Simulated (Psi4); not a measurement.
# doublet C2H5NSi+ at 3 levels

Aim: a comparison of 3 runs (U-wB97X-V/cc-pVDZ, UHSE06/cc-pVDZ, UTPSSh/cc-pVDZ) of doublet C2H5NSi+. 

The calculation is run with Psi4 1.11.

### Step 1. The molecule

C2H5NSi+: 9 atoms, total charge +1, spin state doublet. As SMILES of the parent species, `C[SiH2]C#N`. Geometry: relaxed at PBE0-D4/def2-TZVP. That shape belongs to the parent species and isn't relaxed for this state.

Bond lengths: C1–Si2 1.859 Å, Si2–C3 1.855 Å, C3–N4 1.152 Å, C1–H5 1.092 Å, C1–H6 1.092 Å, C1–H7 1.092 Å, Si2–H8 1.482 Å, Si2–H9 1.482 Å. Some angles: C1–Si2–C3 108.8°, Si2–C3–N4 178.8°, C1–Si2–H8 112.7°, C1–Si2–H9 112.7°, C3–Si2–H8 106.1°, C3–Si2–H9 106.1°, Si2–C1–H5 110.7°, Si2–C1–H6 110.7°, Si2–C1–H7 110.1°, H8–Si2–H9 110.0°.

### Step 2. The energy at U-wB97X-V/cc-pVDZ (run 1)

input.in

```
memory 1600 MB

molecule molecule1 {
  1 2
  C
  Si 1 r2
  C 2 r3 1 a3
  N 3 r4 1 a4 2 d4
  H 1 r5 2 a5 3 d5
  H 1 r6 5 a6 2 d6
  H 1 r7 5 a7 6 d7
  H 2 r8 3 a8 1 d8
  H 2 r9 8 a9 3 d9

  r2 = 1.858747
  r3 = 1.855124
  a3 = 108.81848
  r4 = 1.152026
  a4 = 143.19293
  d4 = 179.99882
  r5 = 1.091571
  a5 = 110.7047
  d5 = 60.2198
  r6 = 1.091609
  a6 = 108.44377
  d6 = 121.63369
  r7 = 1.092483
  a7 = 108.40046
  d7 = 117.4925
  r8 = 1.481641
  a8 = 106.13938
  d8 = 121.50477
  r9 = 1.481742
  a9 = 109.97751
  d9 = -114.38814
  symmetry c1
}

set globals {
  basis cc-pVDZ
  reference uks
  puream true
  e_convergence 1e-09
  d_convergence 1e-08
  scf_type pk
  dft_radial_points 99
  dft_spherical_points 590
  maxiter 100
}

energy_value, wavefunction = energy("wb97x-v", return_wfn=True)
```

Started as:

```
$ psi4 -i input.in -o input.out -n 1
```

input.out:

```text
[...]
  Running in c1 symmetry.
[...]
  Nuclear repulsion =  138.089047487053222
[...]
  Multiplicity = 2
[...]
  Nalpha       = 19
  Nbeta        = 18
[...]
    Number of basis functions: 85
[...]
   @UKS iter   1:  -422.76389998276733   -4.22933e-01   6.07765e-03 ADIIS/DIIS
[...]
   @UKS iter  26:  -422.93436736958512   -1.90994e-11   5.39272e-09 DIIS
[...]
   @S^2 Observed:                7.698999736E-01
[...]
    Orbital Energies [Eh]
    ---------------------
    Alpha Occupied:
       1A    -66.421471     2A    -14.741915     3A    -10.606325
       4A    -10.475177     5A     -5.662439     6A     -4.014242
       7A     -4.013183     8A     -4.009256     9A     -1.354899
      10A     -1.048608    11A     -0.952992    12A     -0.815233
      13A     -0.777090    14A     -0.751495    15A     -0.739524
      16A     -0.734645    17A     -0.699660    18A     -0.688655
      19A     -0.652834
    Alpha Virtual:
      20A     -0.180259    21A     -0.165650    22A     -0.086168
      23A     -0.048182    24A     -0.025089    25A     -0.016315
[...]
  @UKS Final Energy:  -422.93436736958512
   => Energetics <=
    Nuclear Repulsion Energy =            138.0890474870532216
    One-Electron Energy =                -845.2096698860895003
    Two-Electron Energy =                 312.9160289119755021
    DFT Exchange-Correlation Energy =     -28.8810254863375881
    Empirical Dispersion Energy =           0.0000000000000000
    VV10 Nonlocal Energy =                  0.1512516038132555
    Total Energy =                       -422.9343673695851180
[...]
 Multipole Moments:
 ------------------------------------------------------------------------------------
     Multipole            Electronic (a.u.)      Nuclear  (a.u.)        Total (a.u.)
 ------------------------------------------------------------------------------------
 L = 1.  Multiply by 2.5417464519 to convert [e a0] to [Debye]
 Dipole X            :         -0.0002579            0.0002296           -0.0000283
 Dipole Y            :         -4.1685840            5.1573568            0.9887727
 Dipole Z            :          4.7219748           -4.7394923           -0.0175174
 Magnitude           :                                                    0.9889279
[...]
```

Run time: 4 min. Hardware: 1 thread of Intel Xeon 6975P-C (Granite Rapids), shared host; peak memory 1 GiB.

### Step 3. Energy and gradient at UHSE06/cc-pVDZ (run 2)

job.json

```json
{
 "schema_name": "qcschema_input",
 "schema_version": 1,
 "molecule": {
  "schema_name": "qcschema_molecule",
  "schema_version": 2,
  "symbols": ["C", "Si", "C", "N", "H", "H", "H", "H", "H"],
  "geometry": [-1.26989596, 1.75952399, -0.94013875, -0.2774118, -1.04804211, 0.92275327, 3.09593831, -1.71983975, 0.24528645, 5.19164458, -2.10213134, -0.20333453, -1.04709725, 1.40992466, -2.96082289, -0.13757206, 3.40793209, -0.43425906, -3.25391941, 2.1928382, -0.56861859, -1.68809235, -3.36257867, 0.22109796, -0.44673126, -0.6251214, 3.68553286],
  "molecular_charge": 1,
  "molecular_multiplicity": 2,
  "fix_symmetry": "c1",
  "fix_com": true,
  "fix_orientation": true
 },
 "driver": "gradient",
 "model": {
  "method": "hse06",
  "basis": "cc-pVDZ"
 },
 "keywords": {
  "reference": "uks",
  "puream": true,
  "e_convergence": 1e-09,
  "d_convergence": 1e-08,
  "scf_type": "pk",
  "dft_radial_points": 99,
  "dft_spherical_points": 590,
  "maxiter": 100
 }
}
```

Started as:

```
$ psi4 --qcschema job.json -n 1 --memory 1600MB
```

stdout:

```text
[...]
  Running in c1 symmetry.
[...]
  Nuclear repulsion =  138.089028961511275
[...]
  Multiplicity = 2
[...]
  Nalpha       = 19
  Nbeta        = 18
[...]
    Number of basis functions: 85
[...]
   @UKS iter   1:  -422.47668215447538   -9.41349e-03   8.32383e-03 ADIIS/DIIS
[...]
   @UKS iter  25:  -422.77470453947143   -2.04636e-12   9.49344e-09 DIIS
[...]
   @S^2 Observed:                7.631150348E-01
[...]
  @UKS Final Energy:  -422.77470453947143
   => Energetics <=
    Nuclear Repulsion Energy =            138.0890289615112749
    One-Electron Energy =                -845.4666546836941734
    Two-Electron Energy =                 315.3774055362204649
    DFT Exchange-Correlation Energy =     -30.7744843535090489
    Empirical Dispersion Energy =           0.0000000000000000
    VV10 Nonlocal Energy =                  0.0000000000000000
    Total Energy =                       -422.7747045394714291
[...]
 Multipole Moments:
 ------------------------------------------------------------------------------------
     Multipole            Electronic (a.u.)      Nuclear  (a.u.)        Total (a.u.)
 ------------------------------------------------------------------------------------
 L = 1.  Multiply by 2.5417464519 to convert [e a0] to [Debye]
 Dipole X            :        -36.9600257           36.8405886           -0.1194371
 Dipole Y            :         25.4252333          -26.1264086           -0.7011753
 Dipole Z            :         -6.6767728            7.2690205            0.5922477
 Magnitude           :                                                    0.9255643
[...]
  -Total Gradient:
     Atom            X                  Y                   Z
    ------   -----------------  -----------------  -----------------
       1        0.001438948524     0.010782198201    -0.009090779892
       2       -0.004251370232    -0.035878607369     0.029844566424
       3        0.087198173841    -0.010820169629    -0.022693031579
       4       -0.088965488949     0.016284962652     0.019003611115
       5       -0.002327430328     0.000552135674     0.009103446838
       6       -0.005886356714    -0.007256127148    -0.000805968544
       7        0.005915488848    -0.000141522937    -0.002003523160
       8        0.006748342515     0.020529419694    -0.002461017750
       9        0.000125003297     0.005947756850    -0.020895669388
[...]
```

Run time: 95 s. Hardware: 1 thread of Intel Xeon 6975P-C (Granite Rapids), shared host; peak memory 1 GiB.

### Step 4. Energy and forces at UTPSSh/cc-pVDZ (run 3)

job.py

```python
import psi4

psi4.set_memory(1600000000)
psi4.set_num_threads(1)
psi4.core.set_output_file('psi4.out', False)

m = psi4.geometry("""
1 2
C     -0.672000     0.931100    -0.497500
Si    -0.146800    -0.554600     0.488300
C      1.638300    -0.910100     0.129800
N      2.747300    -1.112400    -0.107600
H     -0.554100     0.746100    -1.566800
H     -0.072800     1.803400    -0.229800
H     -1.721900     1.160400    -0.300900
H     -0.893300    -1.779400     0.117000
H     -0.236400    -0.330800     1.950300
symmetry c1
no_reorient
no_com
""")

psi4.set_options({
    'reference': 'uks',
    'puream': True,
    'e_convergence': 1e-09,
    'd_convergence': 1e-08,
    'scf_type': 'pk',
    'dft_radial_points': 99,
    'dft_spherical_points': 590,
    'maxiter': 100,
})

result, w = psi4.gradient("tpssh/cc-pVDZ", molecule=m, return_wfn=True)
psi4.oeprop(w, "MULLIKEN_CHARGES", "DIPOLE", "LOWDIN_CHARGES", title="TPSSH")
print('gradient / Eh bohr^-1')
print(result.np.round(6))
print(f'energy = {w.energy():.10f} Eh')
```

Started as:

```
$ python job.py
```

psi4.out:

```text
[...]
  Running in c1 symmetry.
[...]
  Nuclear repulsion =  138.089028915188720
[...]
  Multiplicity = 2
[...]
  Nalpha       = 19
  Nbeta        = 18
[...]
    Number of basis functions: 85
[...]
   @UKS iter   1:  -422.74418629590889    2.75263e-03   8.73415e-03 ADIIS/DIIS
[...]
   @UKS iter  23:  -423.07130227218266   -1.35287e-11   8.10780e-09 DIIS
[...]
   @S^2 Observed:                7.599674028E-01
[...]
  @UKS Final Energy:  -423.07130227218266
   => Energetics <=
    Nuclear Repulsion Energy =            138.0890289151887202
    One-Electron Energy =                -845.4755307240509410
    Two-Electron Energy =                 320.6444112712152332
    DFT Exchange-Correlation Energy =     -36.3292117345356260
    Empirical Dispersion Energy =           0.0000000000000000
    VV10 Nonlocal Energy =                  0.0000000000000000
    Total Energy =                       -423.0713022721826633
[...]
  -Total Gradient:
     Atom            X                  Y                   Z
    ------   -----------------  -----------------  -----------------
       1        0.003451587555     0.010298757968    -0.009447436517
       2       -0.002044738222    -0.031398535634     0.025530605551
       3        0.093495380148    -0.011887491535    -0.024110459495
       4       -0.097940798870     0.017863289261     0.020973482873
       5       -0.002832426193     0.000076169827     0.010499343062
       6       -0.006733339075    -0.008484331406    -0.000360859883
       7        0.006486726727    -0.000376595937    -0.002020543238
       8        0.005862909902     0.018126518787    -0.002728502677
       9        0.000254784180     0.005780236313    -0.018334087892
[...]
 Multipole Moments:
 ------------------------------------------------------------------------------------
     Multipole            Electronic (a.u.)      Nuclear  (a.u.)        Total (a.u.)
 ------------------------------------------------------------------------------------
 L = 1.  Multiply by 2.5417464519 to convert [e a0] to [Debye]
 Dipole X            :        -36.9697141           36.8405888           -0.1291253
 Dipole Y            :         25.4615373          -26.1264085           -0.6648713
 Dipole Z            :         -6.7019101            7.2690205            0.5671104
 Magnitude           :                                                    0.8833693
[...]
```

On the terminal:

```text
gradient / Eh bohr^-1
[[ 3.4520e-03  1.0299e-02 -9.4470e-03]
 [-2.0450e-03 -3.1399e-02  2.5531e-02]
 [ 9.3495e-02 -1.1887e-02 -2.4110e-02]
 [-9.7941e-02  1.7863e-02  2.0973e-02]
 [-2.8320e-03  7.6000e-05  1.0499e-02]
 [-6.7330e-03 -8.4840e-03 -3.6100e-04]
 [ 6.4870e-03 -3.7700e-04 -2.0210e-03]
 [ 5.8630e-03  1.8127e-02 -2.7290e-03]
 [ 2.5500e-04  5.7800e-03 -1.8334e-02]]
energy = -423.0713022722 Eh
```

It took 1.7 min on 1 thread of Intel Xeon 6975P-C (Granite Rapids), shared host; peak memory 1.1 GiB.

### Step 5. All runs side by side

| run | level | task | energy (Eh) | HOMO energy (eV) | LUMO energy (eV) | ⟨S²⟩ | wall time |
| --- | --- | --- | --- | --- | --- | --- | --- |
| 1 | U-wB97X-V/cc-pVDZ | energy | -422.934367 | -17.57 | -12.26 | 0.770 | 4 min |
| 2 | UHSE06/cc-pVDZ | gradient | -422.774705 | -14.92 | -14.28 | 0.763 | 95 s |
| 3 | UTPSSh/cc-pVDZ | gradient | -423.071302 | -14.66 | -14.26 | 0.760 | 1.7 min |

### Step 6. Summary of results

| quantity | value |
| --- | --- |
| run 3: total energy | -423.07130 Eh |
| run 3: HOMO energy (highest over α and β) | -14.66 eV |
| run 3: LUMO energy (lowest over α and β) | -14.26 eV |
| run 3: ⟨S²⟩ | 0.760 |
| run 3: largest force on an atom | 5.232 eV/Å |

Totals of different functionals can't be ranked against each other. All runs together took 7.3 min, the longest 4 min.
